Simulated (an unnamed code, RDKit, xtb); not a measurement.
# C5H4Cl2O2: which of the isomers drawn lies lowest?

Which of a sample of isomers of C5H4Cl2O2 is the most stable in the gas at 298.15 K, and what are its properties? The sample is small against all isomers, and the most stable one of this formula need not be in it.

The funnel: GFN2-xTB relaxations, single points with a density functional, relaxations at B3LYP-D3(BJ)/def2-SVP, harmonic vibrations (at GFN2-xTB), and a last energy at a higher level. All values are calculated.

## (1) Possible bonding patterns

Isomers were taken from a list of plausible structures; this is a sample, not all of them. That gives 12 candidates.

```csv
label,SMILES,spin
c115,C#CC(=O)OCC(Cl)Cl,singlet
c122,O=C1C=C(C(Cl)Cl)OC1,singlet
c137,O=C1CC(C(Cl)Cl)=CO1,singlet
c146,C=C(CC(=O)Cl)C(=O)Cl,singlet
c157,O=C1OC=C[C@@H]1C(Cl)Cl,singlet
c166,C=C1[C@H](OC=O)C1(Cl)Cl,singlet
c244,O=C(O)[C@@H]1CC1=C(Cl)Cl,singlet
c357,O=C(O)C#C[C@H](Cl)CCl,singlet
c411,CC(=O)C(C=O)=C(Cl)Cl,singlet
c709,O=C=C(CC=O)C(Cl)Cl,singlet
c804,O=C(Cl)[C@@H]1C[C@H]1C(=O)Cl,singlet
c842,O=C1OCC=C1C(Cl)Cl,singlet
```

Candidates are built by distance geometry, with a force field where one applies, in up to four conformers (letters a to d).

## (2) Search with GFN2-xTB

All 26 starts are relaxed the same way. One of them, c146b (taken from a list of plausible isomers, embedded by distance geometry and MMFF94), in full:

start.xyz reads:

```xyz
13
c146b
C     -0.393778    -0.096922    -2.267316
C      0.637751    -0.211441    -1.411067
C      0.413613    -0.313956     0.130672
C      0.969823     0.918539     0.805466
C      2.029638    -0.304930    -1.925408
Cl     0.856388     0.699726     2.546848
Cl     3.373951    -0.688315    -0.856141
O      1.371349     1.893373     0.239752
O      2.212883    -0.090952    -3.145972
H     -1.409479    -0.024757    -1.936524
H     -0.248907    -0.062352    -3.331273
H     -0.664660    -0.363289     0.368442
H      0.842515    -1.185843     0.486521
```

On the command line:

```bash
$ xtb start.xyz --gfn 2 --opt
```

Output, cut to the lines that bear on the results:

```text
* xtb version 6.7.1
[...]
          :  # basis functions                  52          :
[...]
          :  # electrons                        50          :
[...]
          :  Hamiltonian                  GFN2-xTB          :
[...]
          :  net charge                          0          :
          :  unpaired electrons                  0          :
[...]
   *** convergence criteria satisfied after 15 iterations ***
[...]
   *** GEOMETRY OPTIMIZATION CONVERGED AFTER 19 ITERATIONS ***
[...]
   *** convergence criteria satisfied after 3 iterations ***
[...]
         ::                     SUMMARY                     ::
         :::::::::::::::::::::::::::::::::::::::::::::::::::::
         :: total energy             -29.946601849068 Eh    ::
         :: gradient norm              0.000284269781 Eh/a0 ::
         :: HOMO-LUMO gap              3.370288323781 eV    ::
         ::.................................................::
         :: SCC energy               -30.214091987919 Eh    ::
         :: -> isotropic ES            0.053234069143 Eh    ::
         :: -> anisotropic ES         -0.005125064164 Eh    ::
         :: -> anisotropic XC          0.004520449942 Eh    ::
         :: -> dispersion             -0.012322878664 Eh    ::
         :: repulsion energy           0.267490138851 Eh    ::
         :: add. restraining           0.000000000000 Eh    ::
         :: total charge               0.000000000000 e     ::
         :::::::::::::::::::::::::::::::::::::::::::::::::::::
[...]
        25        2.0000           -0.4466572             -12.1542 (HOMO)
        26                         -0.3228014              -8.7839 (LUMO)
[...]
     #   Z          covCN         q      C6AA      α(0)
     1   6          2.853    -0.062    29.546     8.909
     2   6          2.972     0.010    27.783     8.646
     3   6          3.845    -0.100    22.375     6.729
     4   6          2.727     0.320    21.562     7.602
     5   6          2.740     0.306    21.805     7.646
     6  17          0.943    -0.151   103.878    15.593
     7  17          0.942    -0.152   103.905    15.595
     8   8          0.875    -0.283    19.475     5.917
     9   8          0.877    -0.287    19.544     5.928
    10   1          0.926     0.083     1.950     2.184
    11   1          0.926     0.095     1.828     2.114
    12   1          0.924     0.109     1.708     2.044
    13   1          0.924     0.113     1.669     2.020
[...]
     #   Z sym  total        # sym  WBO       # sym  WBO       # sym  WBO
 ---------------------------------------------------------------------------
     1   6      3.974 --     2      1.853    10      0.970    11      0.967
     2   6      3.986 --     1      1.853     5      1.031     3      1.007
     3   6      3.989 --     2      1.007     4      0.986    13      0.941
                            12      0.932
     4   6      3.915 --     8      1.920     3      0.986     6      0.952
     5   6      3.917 --     9      1.882     2      1.031     7      0.945
     6  17      1.181 --     4      0.952     8      0.176
     7  17      1.195 --     5      0.945     9      0.179
     8   8      2.201 --     4      1.920     6      0.176
     9   8      2.193 --     5      1.882     7      0.179
    10   1      0.993 --     1      0.970
    11   1      0.990 --     1      0.967
    12   1      0.988 --     3      0.932
[...]
molecular dipole:
                 x           y           z       tot (Debye)
 q only:       -1.639      -0.825      -0.159
   full:       -1.351      -0.752       0.254       3.982
molecular quadrupole (traceless):
[...]
          | TOTAL ENERGY              -29.946601849068 Eh   |
          | GRADIENT NORM               0.000284269781 Eh/α |
          | HOMO-LUMO GAP               3.370288323781 eV   |
           -------------------------------------------------
[...]
```

## (3) The minima found

26 of the 26 relaxations converged. 26 distinct structures remain, the lowest 22 here:

```csv
label,start,SMILES after,spin,energy (kcal/mol)
c137a,drawn,O=C1CC(C(Cl)Cl)=CO1,singlet,0.0
c137b,drawn,O=C1CC(C(Cl)Cl)=CO1,singlet,0.3
c842a,drawn,O=C1OCC=C1C(Cl)Cl,singlet,2.7
c842b,drawn,O=C1OCC=C1C(Cl)Cl,singlet,4.7
c157b,drawn,O=C1OC=C[C@@H]1C(Cl)Cl,singlet,5.3
c157a,drawn,O=C1OC=C[C@@H]1C(Cl)Cl,singlet,5.4
c804a,drawn,O=C(Cl)[C@@H]1C[C@H]1C(=O)Cl,singlet,8.9
c122a,drawn,O=C1C=C(C(Cl)Cl)OC1,singlet,11.2
c122b,drawn,O=C1C=C(C(Cl)Cl)OC1,singlet,12.1
c146b,drawn,C=C(CC(=O)Cl)C(=O)Cl,singlet,16.0
c146c,drawn,C=C(CC(=O)Cl)C(=O)Cl,singlet,16.2
c146a,drawn,C=C(CC(=O)Cl)C(=O)Cl,singlet,16.2
c146d,drawn,C=C(CC(=O)Cl)C(=O)Cl,singlet,17.3
c244a,drawn,O=C(O)[C@@H]1CC1=C(Cl)Cl,singlet,22.3
c411a,drawn,CC(=O)C(C=O)=C(Cl)Cl,singlet,31.6
c411b,drawn,CC(=O)C(C=O)=C(Cl)Cl,singlet,32.6
c709a,drawn,O=C=C(CC=O)C(Cl)Cl,singlet,33.3
c357a,drawn,O=C(O)C#C[C@H](Cl)CCl,singlet,35.5
c357b,drawn,O=C(O)C#C[C@H](Cl)CCl,singlet,36.5
c357c,drawn,O=C(O)C#C[C@H](Cl)CCl,singlet,36.6
c709b,drawn,O=C=C(CC=O)C(Cl)Cl,singlet,37.6
c166a,drawn,C=C1[C@H](OC=O)C1(Cl)Cl,singlet,42.3
```

## (4) Second filter: single points

A choice of the minima (the low ones first, few conformers of a pattern, up to a cap) and the lowest that fell apart get a single point at r2SCAN-D4/def2-SVP on the tight-binding geometry, and one at HF/STO-3G for comparison. The lowest singlets are also tried as triplets at the same geometry (label ending in t). The first, c137a:

input.yaml reads:

```yaml
basis:
  gaussian:
    orbitals: def2-SVP
crystal:
  periodic: [false, false, false]
  atoms:
    - symbol: C
      position_ang: [-0.484833, 1.966100, 0.080425]
    - symbol: C
      position_ang: [-0.043932, 0.530171, -0.132410]
    - symbol: C
      position_ang: [1.120124, 0.699620, -1.057841]
    - symbol: C
      position_ang: [1.927821, -0.412186, -1.591439]
    - symbol: C
      position_ang: [1.265431, 2.006423, -1.291401]
    - symbol: Cl
      position_ang: [0.898866, -1.513704, -2.559422]
    - symbol: Cl
      position_ang: [2.667232, -1.340388, -0.252652]
    - symbol: O
      position_ang: [-1.380476, 2.389436, 0.740958]
    - symbol: O
      position_ang: [0.347490, 2.776068, -0.644862]
    - symbol: H
      position_ang: [-0.852836, -0.062213, -0.563991]
    - symbol: H
      position_ang: [0.228784, 0.066114, 0.817436]
    - symbol: H
      position_ang: [2.736702, -0.069052, -2.238412]
    - symbol: H
      position_ang: [1.975351, 2.540004, -1.895329]
hamiltonian:
  xc: r2scan
  dispersion: d4
scf:
  lower_state_search: off
```

On the command line:

```bash
$ dft run input.yaml --threads 4 --pin off --max-ram 7830MiB --events-out events.jsonl --progress --plain --runs-dir runs
```

Output, cut to the lines that bear on the results:

```text
Warning: RAYON_NUM_THREADS=4 ignored (pool sized by the plan → 4); use --threads N
Functional definition: r2SCAN
  name "r2SCAN"
[...]
1698 factors; their error is unknown
[...]
mean field -34367.67153824 eV, -1262.9886337859 hartree, gradient 2.1e-6 eV, S^2 0.000000; 0 other end points of the search recorded, 0 dependent functions left out
reference -34367.67154623 eV, -1262.9886340796 hartree; 42, 42 occupied and 112, 112 virtual orbitals, 1698 factors
Total energy: -34367.78372978 eV, -1262.9927567491 hartree
Checks for a lower state left out: stability, starts, cluster_reference, orbital_swaps, neighbouring_geometries, increment
```

Run time: 2 s. Hardware: 4 threads of Arm Neoverse V2, shared host; peak memory 0.22 GiB.

Relative energies in kcal/mol, each column from its lowest structure that stays in one piece:

```csv
label,SMILES,spin,GFN2-xTB,HF/STO-3G,r2SCAN-D4/def2-SVP
c804a,O=C(Cl)[C@@H]1C[C@H]1C(=O)Cl,singlet,8.9,22.7,0.0
c146b,C=C(CC(=O)Cl)C(=O)Cl,singlet,16.0,27.5,2.2
c146c,C=C(CC(=O)Cl)C(=O)Cl,singlet,16.2,28.6,2.4
c842a,O=C1OCC=C1C(Cl)Cl,singlet,2.7,4.2,4.7
c137a,O=C1CC(C(Cl)Cl)=CO1,singlet,0.0,0.0,5.0
c842b,O=C1OCC=C1C(Cl)Cl,singlet,4.7,5.2,6.4
c137b,O=C1CC(C(Cl)Cl)=CO1,singlet,0.3,1.3,6.5
c157b,O=C1OC=C[C@@H]1C(Cl)Cl,singlet,5.3,6.6,10.4
c157a,O=C1OC=C[C@@H]1C(Cl)Cl,singlet,5.4,6.2,10.6
c122b,O=C1C=C(C(Cl)Cl)OC1,singlet,12.1,11.9,16.4
c122a,O=C1C=C(C(Cl)Cl)OC1,singlet,11.2,12.4,17.5
c244a,O=C(O)[C@@H]1CC1=C(Cl)Cl,singlet,22.3,55.5,27.6
c146bt,C=C(CC(=O)Cl)C(=O)Cl,triplet,–,–,80.4
c804at,O=C(Cl)[C@@H]1C[C@H]1C(=O)Cl,triplet,–,–,103.1
```

Measured from c804a, GFN2-xTB misplaces c122a by 15 kcal/mol against r2SCAN-D4/def2-SVP, so minima dropped on its energies alone could hide the lowest isomer.

## (5) Third filter: density-functional geometries

6 candidates are relaxed at B3LYP-D3(BJ)/def2-SVP (chosen among the lowest in one piece, one conformer a pattern). The first, c804a:

input.yaml reads:

```yaml
crystal:
  periodic: [false, false, false]
  atoms:
    - {symbol: C, position_ang: [0.687912, -0.446300, -1.290324]}
    - {symbol: C, position_ang: [0.889453, -0.973055, 0.069137]}
    - {symbol: C, position_ang: [0.246323, -2.284678, 0.410174]}
    - {symbol: C, position_ang: [-0.356225, -1.024806, 0.958144]}
    - {symbol: C, position_ang: [-0.144896, -0.728935, 2.384365]}
    - {symbol: Cl, position_ang: [2.105236, 0.430652, -1.870193]}
    - {symbol: Cl, position_ang: [-1.539273, 0.078146, 3.099362]}
    - {symbol: O, position_ang: [-0.275296, -0.562922, -1.974063]}
    - {symbol: O, position_ang: [0.814838, -0.975100, 3.037948]}
    - {symbol: H, position_ang: [1.824048, -0.723841, 0.551297]}
    - {symbol: H, position_ang: [0.778049, -2.925516, 1.096624]}
    - {symbol: H, position_ang: [-0.303486, -2.791397, -0.367995]}
    - {symbol: H, position_ang: [-1.281195, -0.673030, 0.523849]}
basis:
  gaussian:
    orbitals: def2-SVP
hamiltonian:
  xc: {name: B3LYP}
  dispersion: d3bj
scf:
  lower_state_search: off
relax:
  f_tol: 0.006
```

On the command line:

```bash
$ dft run input.yaml --threads 4 --pin off --max-ram 7830MiB --events-out events.jsonl --progress --plain --runs-dir runs
```

Output, cut to the lines that bear on the results:

```text
Warning: RAYON_NUM_THREADS=4 ignored (pool sized by the plan → 4); use --threads N
[...]
Functional definition: B3LYP
  name "B3LYP"
[...]
1683 factors; integrals over basis functions are off by at most 2.4e-4 eV
[...]
mean field -34374.91716965 eV, -1263.2549058289 hartree, gradient 1.4e-6 eV, S^2 0.000000; 0 other end points of the search recorded, 0 dependent functions left out
[...]
reference -34374.91743564 eV, -1263.2549156040 hartree; 42, 42 occupied and 112, 112 virtual orbitals, 1683 factors
relax step   1: F+E_penalty+E_count = -34375.59047966 eV  Δ(F+E_penalty+E_count) = +0.000e0 eV  max|allowed force component| = 5.742e-1 eV/Å  Δτ_max = 0.0000 Å  (18 SCF iters, accepted)
[...]
relax step   5: F+E_penalty+E_count = -34375.63867221 eV  Δ(F+E_penalty+E_count) = -4.737e-4 eV  max|allowed force component| = 1.988e-2 eV/Å  Δτ_max = 0.0136 Å  (20 SCF iters, accepted)
[...]
Atom 4 at    -0.146462    -0.731607     2.392736 Å, force     0.001807     0.001201     0.005859 eV/Å
Atom 5 at     2.103733     0.492658    -1.881906 Å, force    -0.001652    -0.000883     0.000532 eV/Å
Atom 6 at    -1.533607     0.145423     3.119940 Å, force     0.001648    -0.001082    -0.000576 eV/Å
Atom 7 at    -0.277710    -0.597971    -1.975304 Å, force     0.004823    -0.000507     0.004866 eV/Å
Atom 8 at     0.813460    -1.017950     3.034154 Å, force    -0.004909     0.000623    -0.005185 eV/Å
Atom 9 at     1.828071    -0.726012     0.571614 Å, force     0.000836    -0.000762    -0.001069 eV/Å
Atom 10 at     0.786068    -2.933335     1.113524 Å, force     0.000155     0.002790     0.001894 eV/Å
Atom 11 at    -0.307156    -2.797361    -0.386297 Å, force    -0.000551     0.002557    -0.001497 eV/Å
Atom 12 at    -1.288465    -0.676695     0.503695 Å, force    -0.000822    -0.000894     0.000767 eV/Å
Dipole moment:    -0.003943    -0.289674    -0.023428 e Å
Checks for a lower state left out: stability, starts, cluster_reference, orbital_swaps, neighbouring_geometries, increment
```

It took 15 s on 4 threads of Arm Neoverse V2, shared host; peak memory 0.44 GiB.

Energy change by step (eV): 0.0000, -0.0390, -0.0420, -0.0477, -0.0482, -0.0483.

After the run. Bond lengths: C1–C2 1.487 Å, C2–C3 1.503 Å, C2–C4 1.535 Å, C3–C4 1.503 Å, C4–C5 1.487 Å, C1–Cl6 1.795 Å, C5–Cl7 1.795 Å, C1–O8 1.189 Å, C5–O9 1.189 Å, C2–H10 1.090 Å, C3–H11 1.092 Å, C3–H12 1.092 Å, C4–H13 1.090 Å. Some angles: C1–C2–C3 117.5°, C1–C2–C4 115.4°, C3–C2–C4 59.3°, C2–C1–Cl6 112.3°, C2–C1–O8 126.2°, Cl6–C1–O8 121.5°, C2–C3–C4 61.4°, C2–C4–C3 59.3°, C2–C4–C5 115.4°, C3–C4–C5 117.5°.

## (6) After refinement

```csv
label,spin,r2SCAN-D4/def2-SVP (kcal/mol),"B3LYP-D3(BJ)/def2-SVP, relaxed (kcal/mol)",time
c146b,singlet,2.2,0.0,42 s
c804a,singlet,0.0,2.6,15 s
c842a,singlet,4.7,4.0,32 s
c137a,singlet,5.0,4.8,20 s
c157b,singlet,10.4,9.4,23 s
c122b,singlet,16.4,16.5,17 s
```

c146b: Bond lengths: C1–C2 1.342 Å, C2–C3 1.504 Å, C3–C4 1.517 Å, C2–C5 1.497 Å, C4–Cl6 1.804 Å, C5–Cl7 1.812 Å, C4–O8 1.183 Å, C5–O9 1.187 Å, C1–H10 1.093 Å, C1–H11 1.092 Å, C3–H12 1.101 Å, C3–H13 1.100 Å. Some angles: C1–C2–C3 123.0°, C1–C2–C5 116.5°, C3–C2–C5 120.5°, C2–C3–C4 112.5°, C3–C4–Cl6 111.3°, C3–C4–O8 127.2°, Cl6–C4–O8 121.5°, C2–C5–Cl7 113.7°, C2–C5–O9 126.3°, Cl7–C5–O9 119.9°.

c804a: Bond lengths: C1–C2 1.487 Å, C2–C3 1.503 Å, C2–C4 1.535 Å, C3–C4 1.503 Å, C4–C5 1.487 Å, C1–Cl6 1.795 Å, C5–Cl7 1.795 Å, C1–O8 1.189 Å, C5–O9 1.189 Å, C2–H10 1.090 Å, C3–H11 1.092 Å, C3–H12 1.092 Å, C4–H13 1.090 Å. Some angles: C1–C2–C3 117.5°, C1–C2–C4 115.4°, C3–C2–C4 59.3°, C2–C1–Cl6 112.3°, C2–C1–O8 126.2°, Cl6–C1–O8 121.5°, C2–C3–C4 61.4°, C2–C4–C3 59.3°, C2–C4–C5 115.4°, C3–C4–C5 117.5°.

c842a: Bond lengths: C2–C3 1.498 Å, C1–C4 1.495 Å, C3–C4 1.338 Å, C4–C5 1.488 Å, C5–Cl6 1.792 Å, C5–Cl7 1.806 Å, C1–O8 1.198 Å, C1–O9 1.366 Å, C2–O9 1.422 Å, C2–H10 1.105 Å, C2–H11 1.105 Å, C3–H12 1.090 Å, C5–H13 1.096 Å. Some angles: C2–C3–C4 108.5°, C3–C2–O9 105.5°, C1–C4–C3 108.5°, C1–C4–C5 120.2°, C3–C4–C5 131.3°, C4–C1–O8 128.9°, C4–C1–O9 107.2°, O8–C1–O9 123.9°, C4–C5–Cl6 112.2°, C4–C5–Cl7 109.4°.

c137a: Bond lengths: C1–C2 1.525 Å, C2–C3 1.500 Å, C3–C4 1.475 Å, C3–C5 1.342 Å, C4–Cl6 1.810 Å, C4–Cl7 1.810 Å, C1–O8 1.189 Å, C1–O9 1.396 Å, C5–O9 1.370 Å, C2–H10 1.102 Å, C2–H11 1.102 Å, C4–H12 1.095 Å, C5–H13 1.089 Å. Some angles: C1–C2–C3 102.5°, C2–C1–O8 130.7°, C2–C1–O9 107.5°, O8–C1–O9 121.9°, C2–C3–C4 125.9°, C2–C3–C5 107.6°, C4–C3–C5 126.5°, C3–C4–Cl6 110.9°, C3–C4–Cl7 110.9°, Cl6–C4–Cl7 109.7°.

## (7) Vibrations and thermal terms

The lowest few in one piece go on as finalists (c122b drops out). In this search the thermal terms come from GFN2-xTB at its own nearest minimum. The first, c146b:

start.xyz reads:

```xyz
13
c146b
C     -0.405661    -0.094224    -2.266430
C      0.617570    -0.227849    -1.409227
C      0.432949    -0.303960     0.081433
C      0.956798     0.927340     0.795868
C      1.987058    -0.292533    -2.010331
Cl     0.843342     0.743146     2.586826
Cl     3.282959    -0.738941    -0.824386
O      1.375027     1.917761     0.301116
O      2.264249    -0.109718    -3.150056
H     -1.437559    -0.038060    -1.911315
H     -0.225240    -0.040301    -3.342101
H     -0.634890    -0.393356     0.335935
H      0.934483    -1.180425     0.516666
```

On the command line:

```bash
$ xtb start.xyz --gfn 2 --ohess tight
```

Output, cut to the lines that bear on the results:

```text
* xtb version 6.7.1
[...]
          :  # basis functions                  52          :
[...]
          :  # electrons                        50          :
[...]
          :  Hamiltonian                  GFN2-xTB          :
[...]
          :  net charge                          0          :
          :  unpaired electrons                  0          :
[...]
   *** convergence criteria satisfied after 15 iterations ***
[...]
   *** GEOMETRY OPTIMIZATION CONVERGED AFTER 21 ITERATIONS ***
[...]
   *** convergence criteria satisfied after 3 iterations ***
[...]
         ::                     SUMMARY                     ::
         :::::::::::::::::::::::::::::::::::::::::::::::::::::
         :: total energy             -29.946606215577 Eh    ::
         :: gradient norm              0.000130600827 Eh/a0 ::
         :: HOMO-LUMO gap              3.367443579643 eV    ::
         ::.................................................::
         :: SCC energy               -30.214018088721 Eh    ::
         :: -> isotropic ES            0.053226711687 Eh    ::
         :: -> anisotropic ES         -0.005100380192 Eh    ::
         :: -> anisotropic XC          0.004526734773 Eh    ::
         :: -> dispersion             -0.012341230169 Eh    ::
         :: repulsion energy           0.267411873144 Eh    ::
         :: add. restraining           0.000000000000 Eh    ::
         :: total charge               0.000000000000 e     ::
         :::::::::::::::::::::::::::::::::::::::::::::::::::::
[...]
        25        2.0000           -0.4466253             -12.1533 (HOMO)
        26                         -0.3228733              -8.7858 (LUMO)
[...]
molecular dipole:
                 x           y           z       tot (Debye)
 q only:       -1.642      -0.827      -0.165
   full:       -1.350      -0.755       0.247       3.982
molecular quadrupole (traceless):
[...]
          | TOTAL ENERGY              -29.946606215888 Eh   |
          | TOTAL ENTHALPY            -29.857294585080 Eh   |
          | TOTAL FREE ENERGY         -29.904187002232 Eh   |
          | GRADIENT NORM               0.000133843806 Eh/α |
[...]
```

## (8) Thermal terms of the finalists

As xtb prints them, at 298.15 K, with its own treatment of low modes:

```csv
label,SMILES,spin,lowest mode (cm⁻¹),zero-point (kcal/mol),G − E (kcal/mol)
c146b,C=C(CC(=O)Cl)C(=O)Cl,singlet,16,49.4,26.6
c804a,O=C(Cl)[C@@H]1C[C@H]1C(=O)Cl,singlet,27,50.4,28.3
c842a,O=C1OCC=C1C(Cl)Cl,singlet,13,50.5,28.5
c137a,O=C1CC(C(Cl)Cl)=CO1,singlet,41,50.4,28.5
c157b,O=C1OC=C[C@@H]1C(Cl)Cl,singlet,48,50.5,28.8
```

## (9) Energies at the top level

Each finalist gets a single point at CCSD(T)/def2-SVP + MP2/def2-TZVPP - MP2/def2-SVP.

c146b, CCSD(T)/def2-SVP:

input.yaml reads:

```yaml
crystal:
  periodic: [false, false, false]
  atoms:
    - {symbol: C, position_ang: [-0.405661, -0.094224, -2.266430]}
    - {symbol: C, position_ang: [0.617570, -0.227849, -1.409227]}
    - {symbol: C, position_ang: [0.432949, -0.303960, 0.081433]}
    - {symbol: C, position_ang: [0.956798, 0.927340, 0.795868]}
    - {symbol: C, position_ang: [1.987058, -0.292533, -2.010331]}
    - {symbol: Cl, position_ang: [0.843342, 0.743146, 2.586826]}
    - {symbol: Cl, position_ang: [3.282959, -0.738941, -0.824386]}
    - {symbol: O, position_ang: [1.375027, 1.917761, 0.301116]}
    - {symbol: O, position_ang: [2.264249, -0.109718, -3.150056]}
    - {symbol: H, position_ang: [-1.437559, -0.038060, -1.911315]}
    - {symbol: H, position_ang: [-0.225240, -0.040301, -3.342101]}
    - {symbol: H, position_ang: [-0.634890, -0.393356, 0.335935]}
    - {symbol: H, position_ang: [0.934483, -1.180425, 0.516666]}
basis:
  gaussian:
    orbitals: def2-SVP
correlation:
  method: ccsd_t
  frozen_orbitals: {C: 1, H: 0, Cl: 5, O: 1}
```

On the command line:

```bash
$ dft run input.yaml --threads 4 --pin off --max-ram 7830MiB --events-out events.jsonl --progress --plain --runs-dir runs
```

Output, cut to the lines that bear on the results:

```text
Warning: RAYON_NUM_THREADS=4 ignored (pool sized by the plan → 4); use --threads N
Functional definition: HF
  name "HF"
[...]
1510 factors; integrals over basis functions are off by at most 1.6e-3 eV
[...]
mean field -34281.48339671 eV, -1259.8212780050 hartree, gradient 3.7e-6 eV, S^2 0.000000; 0 other end points of the search recorded, 0 dependent functions left out; unrestricted orbitals would lower it
17 core orbitals not correlated: weight in the atoms' cores, before any rotation towards them, 1.000 or more for the frozen orbitals, at most 0.000 for the correlated occupied ones
reference -34281.48339671 eV, -1259.8212780050 hartree; 25, 25 occupied and 112, 112 virtual orbitals, 1510 factors
second order -35.04754832 eV of doubles, -0.00000000 eV of singles
cycle   1  -35.18594164 eV  change   -1.4e-1 eV  update   1.6e-1
[...]
cycle  10  -36.44373114 eV  change   -7.1e-6 eV  update   2.5e-5
perturbative correction -1.35068480 eV, -0.0496367510 hartree
Total energy: -34319.27781265 eV, -1261.2101971730 hartree
```

Wall time 49 s (4 threads of Arm Neoverse V2, shared host); peak memory 1.5 GiB.

[end of part 1 of 2]
